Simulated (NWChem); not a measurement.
Species: C2H6F2Si; SMILES C[Si](C)(F)F

Program: NWChem. Geometry: optimised at PBE0/def2-SVP. Level: PBE0/def2-SVP with SMD (1 M gas to 1 M solution), gas-phase geometry. Reactions with the solvent are ignored.

Predict the results for solvent water. Quantities: solvation free energy (kcal/mol); cavity-dispersion-structure term (kcal/mol); dipole in solution (D).


```
Item                                         Value
-------------------------------------------  -----
solvation free energy (kcal/mol)              -0.4
cavity-dispersion-structure term (kcal/mol)    4.4
dipole in solution (D)                        3.08
```
